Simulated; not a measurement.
**C7: harmonic vibrations, relaxing the atoms and batch in weak fields**

The task, for C7: 4 runs in a chain (harmonic vibrations, relaxing the atoms and batch in weak fields).

Computed with an electronic-structure code (DFT B3LYP, Gaussian basis 6-31g*, and further levels as typed in the inputs, unless a step's input says otherwise).

## Step 1: The starting structure

Bond lengths: C1–C2 1.292 Å, C2–C3 1.291 Å, C3–C4 1.277 Å, C4–C5 1.277 Å, C5–C6 1.291 Å, C6–C7 1.292 Å. Angles: C1–C2–C3 180.0°, C2–C3–C4 180.0°, C3–C4–C5 180.0°, C4–C5–C6 180.0°, C5–C6–C7 180.0°.

As a file:

```xyz
7

C     0.0000    0.0000   -3.8592
C     0.0000    0.0000   -2.5675
C     0.0000    0.0000   -1.2767
C     0.0000    0.0000    0.0000
C     0.0000    0.0000    1.2767
C     0.0000    0.0000    2.5675
C     0.0000    0.0000    3.8592
```

## Step 2: Harmonic vibrations: C7

It takes the final geometry of an earlier run.

Contents of input.yaml:

```yaml
crystal:
  periodic: [false, false, false]
  atoms:
    - { symbol: C, position_ang: [0.0, 0.0, -3.85919607] }
    - { symbol: C, position_ang: [0.0, 0.0, -2.56753743] }
    - { symbol: C, position_ang: [0.0, 0.0, -1.27674381] }
    - { symbol: C, position_ang: [0.0, 0.0, 0.0] }
    - { symbol: C, position_ang: [0.0, 0.0, 1.27674381] }
    - { symbol: C, position_ang: [0.0, 0.0, 2.56753743] }
    - { symbol: C, position_ang: [0.0, 0.0, 3.85919607] }
basis:
  gaussian: { orbitals: "6-31g*" }
hamiltonian:
  xc: { name: B3LYP }
phonons: {}
```

Command:

```sh
$ dft run input.yaml --threads 4 --pin off --max-ram 6144MiB --backend cpu --events-out ev --progress --plain --runs-dir out
```

The log of the run (excerpt; [...] marks lines left out):

```text
Warning: RAYON_NUM_THREADS=4 ignored (pool sized by the plan → 4); use --threads N
[...]
Functional definition: B3LYP
[...]
1131 factors; integrals over basis functions are off by at most 2.5e-4 eV
[...]
a density is far from that of the atoms, so the factors are made again for it
1197 factors; integrals over basis functions are off by at most 2.4e-4 eV
mean field -7248.06497043 eV, -266.3614747484 hartree, gradient 6.2e-5 eV, S^2 0.000000; 0 other end points of the search recorded, 0 dependent functions left out
[...]
reference -7248.06523485 eV, -266.3614844656 hartree; 21, 21 occupied and 84, 84 virtual orbitals, 1197 factors
[...]
1131 factors; integrals over basis functions are off by at most 2.5e-4 eV
a density is far from that of the atoms, so the factors are made again for it
1197 factors; integrals over basis functions are off by at most 2.4e-4 eV
[...]
mean field -7248.06496796 eV, -266.3614746578 hartree, gradient 1.1e-6 eV, S^2 0.000000; 0 other end points of the search recorded, 0 dependent functions left out
[...]
reference -7248.06523238 eV, -266.3614843750 hartree; 21, 21 occupied and 84, 84 virtual orbitals, 1197 factors
[...]
1131 factors; integrals over basis functions are off by at most 2.5e-4 eV
a density is far from that of the atoms, so the factors are made again for it
1197 factors; integrals over basis functions are off by at most 2.4e-4 eV
[...]
reference -7248.06521570 eV, -266.3614837619 hartree; 21, 21 occupied and 84, 84 virtual orbitals, 1192 factors
[...]
1131 factors; integrals over basis functions are off by at most 2.5e-4 eV
a density is far from that of the atoms, so the factors are made again for it
1192 factors; integrals over basis functions are off by at most 2.5e-4 eV
[...]
mean field -7248.06495128 eV, -266.3614740448 hartree, gradient 1.5e-6 eV, S^2 0.000000; 0 other end points of the search recorded, 0 dependent functions left out
[...]
reference -7248.06521570 eV, -266.3614837619 hartree; 21, 21 occupied and 84, 84 virtual orbitals, 1192 factors
[...]
1131 factors; integrals over basis functions are off by at most 2.5e-4 eV
a density is far from that of the atoms, so the factors are made again for it
1192 factors; integrals over basis functions are off by at most 2.5e-4 eV
mean field -7248.06495128 eV, -266.3614740448 hartree, gradient 1.5e-6 eV, S^2 0.000000; 0 other end points of the search recorded, 0 dependent functions left out
[...]
reference -7248.06521570 eV, -266.3614837619 hartree; 21, 21 occupied and 84, 84 virtual orbitals, 1192 factors
[...]
1131 factors; integrals over basis functions are off by at most 2.5e-4 eV
a density is far from that of the atoms, so the factors are made again for it
1192 factors; integrals over basis functions are off by at most 2.5e-4 eV
mean field -7248.06455802 eV, -266.3614595926 hartree, gradient 1.1e-6 eV, S^2 0.000000; 0 other end points of the search recorded, 0 dependent functions left out
[...]
reference -7248.06482241 eV, -266.3614693088 hartree; 21, 21 occupied and 84, 84 virtual orbitals, 1192 factors
```

## Step 3: The output, continued: b3s-vib

The log, continued (excerpt; [...] marks lines left out):

```text
[...]
1131 factors; integrals over basis functions are off by at most 2.6e-4 eV
[...]
a density is far from that of the atoms, so the factors are made again for it
1191 factors; integrals over basis functions are off by at most 2.5e-4 eV
mean field -7248.06456129 eV, -266.3614597128 hartree, gradient 8.8e-7 eV, S^2 0.000000; 0 other end points of the search recorded, 0 dependent functions left out
[...]
reference -7248.06482573 eV, -266.3614694309 hartree; 21, 21 occupied and 84, 84 virtual orbitals, 1191 factors
[...]
1131 factors; integrals over basis functions are off by at most 2.5e-4 eV
a density is far from that of the atoms, so the factors are made again for it
1192 factors; integrals over basis functions are off by at most 2.5e-4 eV
[...]
Total energy: -7248.06523485 eV, -266.3614844656 hartree
Atom 0 at     0.000000     0.000000    -3.859196 Å, force     0.000000     0.000000     0.000690 eV/Å
Atom 1 at     0.000000     0.000000    -2.567537 Å, force     0.000000    -0.000000    -0.000683 eV/Å
Atom 2 at     0.000000     0.000000    -1.276744 Å, force    -0.000000     0.000000    -0.000768 eV/Å
Atom 3 at     0.000000     0.000000     0.000000 Å, force    -0.000000    -0.000000     0.000000 eV/Å
Atom 4 at     0.000000     0.000000     1.276744 Å, force    -0.000000    -0.000000     0.000768 eV/Å
Atom 5 at     0.000000     0.000000     2.567537 Å, force    -0.000000     0.000000     0.000683 eV/Å
Atom 6 at     0.000000     0.000000     3.859196 Å, force     0.000000     0.000000    -0.000690 eV/Å
Dipole moment:    -0.000000    -0.000000     0.000000 e Å
Vibrations: 83.90 83.90 192.69 192.69 313.76 313.76 590.05 602.91 602.91 809.84 809.84 1120.30 1611.97 1990.99 2221.10 2259.41 cm⁻¹, zero-point energy 0.855493 eV
```

It took 23 s on 4 threads of Arm Neoverse V2, shared host; peak memory 0.21 GiB.

Harmonic frequencies from the force constants, rigid motions projected out (i: imaginary):

```csv
mode,cm⁻¹,IR (km/mol)
1,84,10.4
2,84,10.4
3,193,0.0
4,193,0.0
5,314,4.9
6,314,4.9
7,590,0.0
8,603,0.0
9,603,0.0
10,810,6.9
11,810,6.9
12,1121,14.0
13,1613,0.0
14,1992,1196.0
15,2222,0.0
16,2260,4476.7
```

## Step 4: Relaxing the atoms: B3LYP, Gaussian basis cc-pVDZ

Contents of input.yaml:

```yaml
relax:
  f_tol: 0.001
  max_steps: 200
crystal:
  periodic: [false, false, false]
  atoms:
    - { symbol: C, position_ang: [0.0, 0.0, -3.87] }
    - { symbol: C, position_ang: [0.0, 0.0, -2.57] }
    - { symbol: C, position_ang: [0.0, 0.0, -1.285] }
    - { symbol: C, position_ang: [0.0, 0.0, 0.0] }
    - { symbol: C, position_ang: [0.0, 0.0, 1.285] }
    - { symbol: C, position_ang: [0.0, 0.0, 2.57] }
    - { symbol: C, position_ang: [0.0, 0.0, 3.87] }
basis:
  gaussian: { orbitals: cc-pVDZ }
hamiltonian:
  xc: { name: B3LYP }
```

Command:

```sh
$ dft run input.yaml --threads 4 --pin off --max-ram 6144MiB --backend cpu --events-out ev --progress --plain --runs-dir out
```

The log of the run (excerpt; [...] marks lines left out):

```text
Warning: RAYON_NUM_THREADS=4 ignored (pool sized by the plan → 4); use --threads N
[...]
[... 1 set-up line as earlier in the session ...]
[...]
1056 factors; integrals over basis functions are off by at most 8.9e-5 eV
[...]
mean field -7248.62233511 eV, -266.3819575226 hartree, gradient 1.9e-5 eV, S^2 0.000000; 0 other end points of the search recorded, 0 dependent functions left out
[...]
reference -7248.62254749 eV, -266.3819653273 hartree; 21, 21 occupied and 77, 77 virtual orbitals, 1056 factors
relax step   1: F+E_penalty+E_count = -7248.62233511 eV  Δ(F+E_penalty+E_count) = +0.000e0 eV  max|allowed force component| = 9.983e-1 eV/Å  Δτ_max = 0.0000 Å  (33 SCF iters, accepted)
[...]
relax step   3: F+E_penalty+E_count = -7248.63196334 eV  Δ(F+E_penalty+E_count) = -3.120e-4 eV  max|allowed force component| = 1.751e-3 eV/Å  Δτ_max = 0.0010 Å  (30 SCF iters, accepted)
[...]
mean field -7248.63196342 eV, -266.3823113566 hartree, gradient 1.1e-5 eV, S^2 0.000000; 1 other end points of the search recorded, 0 dependent functions left out
[...]
reference -7248.63217579 eV, -266.3823191610 hartree; 21, 21 occupied and 77, 77 virtual orbitals, 1056 factors
Total energy: -7248.63217579 eV, -266.3823191610 hartree
Atom 0 at     0.000000     0.000000    -3.872003 Å, force     0.000000    -0.000000     0.000020 eV/Å
Atom 1 at     0.000000     0.000000    -2.576442 Å, force     0.000000     0.000000     0.000030 eV/Å
Atom 2 at    -0.000000    -0.000000    -1.281155 Å, force    -0.000000    -0.000000     0.000064 eV/Å
Atom 3 at    -0.000000    -0.000000     0.000000 Å, force    -0.000000    -0.000000     0.000000 eV/Å
Atom 4 at    -0.000000    -0.000000     1.281155 Å, force    -0.000000     0.000000    -0.000064 eV/Å
Atom 5 at     0.000000     0.000000     2.576442 Å, force     0.000000     0.000000    -0.000030 eV/Å
Atom 6 at     0.000000     0.000000     3.872003 Å, force    -0.000000     0.000000    -0.000020 eV/Å
Dipole moment:    -0.000000     0.000000     0.000000 e Å
```

Wall time 4 s (4 threads of Arm Neoverse V2, shared host); peak memory 0.19 GiB.

The steps of the relaxation:

```
step  E - E(step 1) (eV)  largest force component (eV/Å)
   1              0.0000                          0.9983
   2             -0.0093                          0.1859
   3             -0.0096                          0.0018
   4             -0.0096                          0.0001
```

Step 1 is the start.

Before: Bond lengths: C1–C2 1.300 Å, C2–C3 1.285 Å, C3–C4 1.285 Å, C4–C5 1.285 Å, C5–C6 1.285 Å, C6–C7 1.300 Å. Angles: C1–C2–C3 180.0°, C2–C3–C4 180.0°, C3–C4–C5 180.0°, C4–C5–C6 180.0°, C5–C6–C7 180.0°.

After: Bond lengths: C1–C2 1.296 Å, C2–C3 1.295 Å, C3–C4 1.281 Å, C4–C5 1.281 Å, C5–C6 1.295 Å, C6–C7 1.296 Å. Angles: C1–C2–C3 180.0°, C2–C3–C4 180.0°, C3–C4–C5 180.0°, C4–C5–C6 180.0°, C5–C6–C7 180.0°.

## Step 5: Batch in weak fields

It takes the final geometry of step 4.

Contents of input.yaml:

```yaml
hamiltonian:
  xc: { name: B3LYP }
batch:
  members: [f0p.yaml, f0m.yaml, f1p.yaml, f1m.yaml, f2p.yaml, f2m.yaml]
output:
  forces: true
scf:
  lower_state_search: "off"
# f0m.yaml, one of 6 members:
crystal:
  periodic: [false, false, false]
  atoms:
    - { symbol: C, position_ang: [0.0, 0.0, -3.87200285] }
    - { symbol: C, position_ang: [0.0, 0.0, -2.57644216] }
    - { symbol: C, position_ang: [0.0, 0.0, -1.28115506] }
    - { symbol: C, position_ang: [0.0, 0.0, 0.0] }
    - { symbol: C, position_ang: [0.0, 0.0, 1.28115506] }
    - { symbol: C, position_ang: [0.0, 0.0, 2.57644216] }
    - { symbol: C, position_ang: [0.0, 0.0, 3.87200284] }
basis:
  gaussian:
    orbitals: cc-pVDZ
    point_charges:
      - { charge: 2.500062, position_ang: [60.0, 0.0, 0.0] }
      - { charge: -2.500062, position_ang: [-60.0, 0.0, 0.0] }
```

The log of the run (excerpt; [...] marks lines left out):

```text
Warning: RAYON_NUM_THREADS=4 ignored (pool sized by the plan → 4); use --threads N
[...]
[... 1 set-up line as earlier in the session ...]
[...]
Member 3: Total energy: -7248.63224152 eV, -266.3823215765 hartree
Member 3: Atom 0 at     0.000000     0.000000    -3.872003 Å, force     0.000000     0.004812     0.000022 eV/Å
Member 3: Atom 1 at     0.000000     0.000000    -2.576442 Å, force    -0.000000    -0.001217     0.000024 eV/Å
Member 3: Atom 2 at     0.000000     0.000000    -1.281155 Å, force    -0.000000    -0.005044     0.000062 eV/Å
Member 3: Atom 3 at     0.000000     0.000000     0.000000 Å, force     0.000000     0.002850     0.000000 eV/Å
Member 3: Atom 4 at     0.000000     0.000000     1.281155 Å, force     0.000000    -0.005044    -0.000062 eV/Å
Member 3: Atom 5 at     0.000000     0.000000     2.576442 Å, force    -0.000000    -0.001217    -0.000025 eV/Å
[...]
Member 5: Total energy: -7248.63274698 eV, -266.3823401516 hartree
Member 5: Atom 0 at     0.000000     0.000000    -3.872003 Å, force     0.000000     0.000000    -0.040962 eV/Å
Member 5: Atom 1 at     0.000000     0.000000    -2.576442 Å, force    -0.000000    -0.000000     0.078301 eV/Å
Member 5: Atom 2 at     0.000000     0.000000    -1.281155 Å, force    -0.000000     0.000000    -0.070089 eV/Å
Member 5: Atom 3 at     0.000000     0.000000     0.000000 Å, force     0.000000     0.000000     0.065517 eV/Å
Member 5: Atom 4 at     0.000000     0.000000     1.281155 Å, force     0.000000     0.000000    -0.070150 eV/Å
Member 5: Atom 5 at     0.000000     0.000000     2.576442 Å, force    -0.000000    -0.000000     0.077999 eV/Å
Member 5: Atom 6 at     0.000000     0.000000     3.872003 Å, force     0.000000     0.000000    -0.040516 eV/Å
Member 5: Dipole moment:    -0.000000    -0.000000    -0.056720 e Å
Member 5: Checks for a lower state left out: stability, starts, cluster_reference, orbital_swaps, neighbouring_geometries, increment
```

It took 7 s on 4 threads of Arm Neoverse V2, shared host; peak memory 0.41 GiB.

## Step 6: Harmonic vibrations

It takes the final geometry of step 5.

Contents of input.yaml:

```yaml
crystal:
  periodic: [false, false, false]
  atoms:
    - { symbol: C, position_ang: [0.0, 0.0, -3.87200285] }
    - { symbol: C, position_ang: [0.0, 0.0, -2.57644216] }
    - { symbol: C, position_ang: [0.0, 0.0, -1.28115506] }
    - { symbol: C, position_ang: [0.0, 0.0, 0.0] }
    - { symbol: C, position_ang: [0.0, 0.0, 1.28115506] }
    - { symbol: C, position_ang: [0.0, 0.0, 2.57644216] }
    - { symbol: C, position_ang: [0.0, 0.0, 3.87200284] }
basis:
  gaussian: { orbitals: cc-pVDZ }
hamiltonian:
  xc: { name: B3LYP }
phonons: {}
```

Command:

```sh
$ dft run input.yaml --threads 4 --pin off --max-ram 6144MiB --backend cpu --events-out ev --progress --plain --runs-dir out
```

The log of the run (excerpt; [...] marks lines left out):

```text
Warning: RAYON_NUM_THREADS=4 ignored (pool sized by the plan → 4); use --threads N
[...]
[... 1 set-up line as earlier in the session ...]
[...]
1056 factors; integrals over basis functions are off by at most 8.8e-5 eV
[...]
mean field -7248.63196342 eV, -266.3823113566 hartree, gradient 1.3e-5 eV, S^2 0.000000; 0 other end points of the search recorded, 0 dependent functions left out
[...]
reference -7248.63217579 eV, -266.3823191610 hartree; 21, 21 occupied and 77, 77 virtual orbitals, 1056 factors
[...]
1056 factors; integrals over basis functions are off by at most 8.8e-5 eV
mean field -7248.63196101 eV, -266.3823112679 hartree, gradient 2.4e-6 eV, S^2 0.000000; 0 other end points of the search recorded, 0 dependent functions left out
[...]
reference -7248.63217338 eV, -266.3823190722 hartree; 21, 21 occupied and 77, 77 virtual orbitals, 1056 factors
[...]
1056 factors; integrals over basis functions are off by at most 8.8e-5 eV
[...]
reference -7248.63174332 eV, -266.3823032679 hartree; 21, 21 occupied and 77, 77 virtual orbitals, 1056 factors
Total energy: -7248.63217579 eV, -266.3823191610 hartree
Atom 0 at     0.000000     0.000000    -3.872003 Å, force     0.000000    -0.000000     0.000018 eV/Å
Atom 1 at     0.000000     0.000000    -2.576442 Å, force     0.000000     0.000000     0.000032 eV/Å
Atom 2 at     0.000000     0.000000    -1.281155 Å, force    -0.000000    -0.000000     0.000064 eV/Å
Atom 3 at     0.000000     0.000000     0.000000 Å, force    -0.000000    -0.000000     0.000000 eV/Å
Atom 4 at     0.000000     0.000000     1.281155 Å, force    -0.000000     0.000000    -0.000064 eV/Å
Atom 5 at     0.000000     0.000000     2.576442 Å, force     0.000000     0.000000    -0.000032 eV/Å
Atom 6 at     0.000000     0.000000     3.872003 Å, force    -0.000000     0.000000    -0.000018 eV/Å
Dipole moment:     0.000000    -0.000000     0.000000 e Å
Vibrations: 80.33 80.33 190.27 190.27 293.13 293.13 573.95 573.95 588.66 707.64 707.64 1118.40 1608.97 1987.75 2220.72 2257.57 cm⁻¹, zero-point energy 0.835202 eV
```

Run time: 15 s. Hardware: 4 threads of Arm Neoverse V2, shared host; peak memory 0.19 GiB.

Harmonic frequencies from the force constants, rigid motions projected out (i: imaginary):

| mode | cm⁻¹ | IR (km/mol) |
| --- | --- | --- |
| 1 | 80 | 9.8 |
| 2 | 80 | 9.8 |
| 3 | 190 | 0.0 |
| 4 | 190 | 0.0 |
| 5 | 293 | 6.0 |
| 6 | 293 | 6.0 |
| 7 | 574 | 0.0 |
| 8 | 574 | 0.0 |
| 9 | 589 | 0.0 |
| 10 | 708 | 6.2 |
| 11 | 708 | 6.2 |
| 12 | 1119 | 15.8 |
| 13 | 1610 | 0.0 |
| 14 | 1989 | 1317.9 |
| 15 | 2222 | 0.0 |
| 16 | 2259 | 4690.2 |

## Step 7: The runs side by side

| step | level | energy above the lowest (eV) | charge | 2S+1 | ⟨S²⟩ | dipole (D) | time |
| --- | --- | --- | --- | --- | --- | --- | --- |
| 2 | B3LYP, Gaussian basis 6-31g* | n/a | 0 | 1 | 0.00 | 0.00 | 23 s |
| 4 | B3LYP, Gaussian basis cc-pVDZ | 0.000 | 0 | 1 | 0.00 | 0.00 | 4 s |
| 6 | B3LYP, Gaussian basis cc-pVDZ | 0.000 | 0 | 1 | 0.00 | 0.00 | 15 s |

Energies compare only among runs of one formula, charge, level and basis; each such set counts from its lowest member.

| quantity | value |
| --- | --- |
| harmonic frequencies (step 2) | +84 to +2260 cm⁻¹ |
| zero-point energy (step 2) | 0.856 eV |
| mean polarisability (step 5) | 16.70 Å³ |
| harmonic frequencies (step 6) | +80 to +2259 cm⁻¹ |
| zero-point energy (step 6) | 0.836 eV |

What this shows: In step 2 all modes are real: a minimum. In step 6 all modes are real: a minimum.
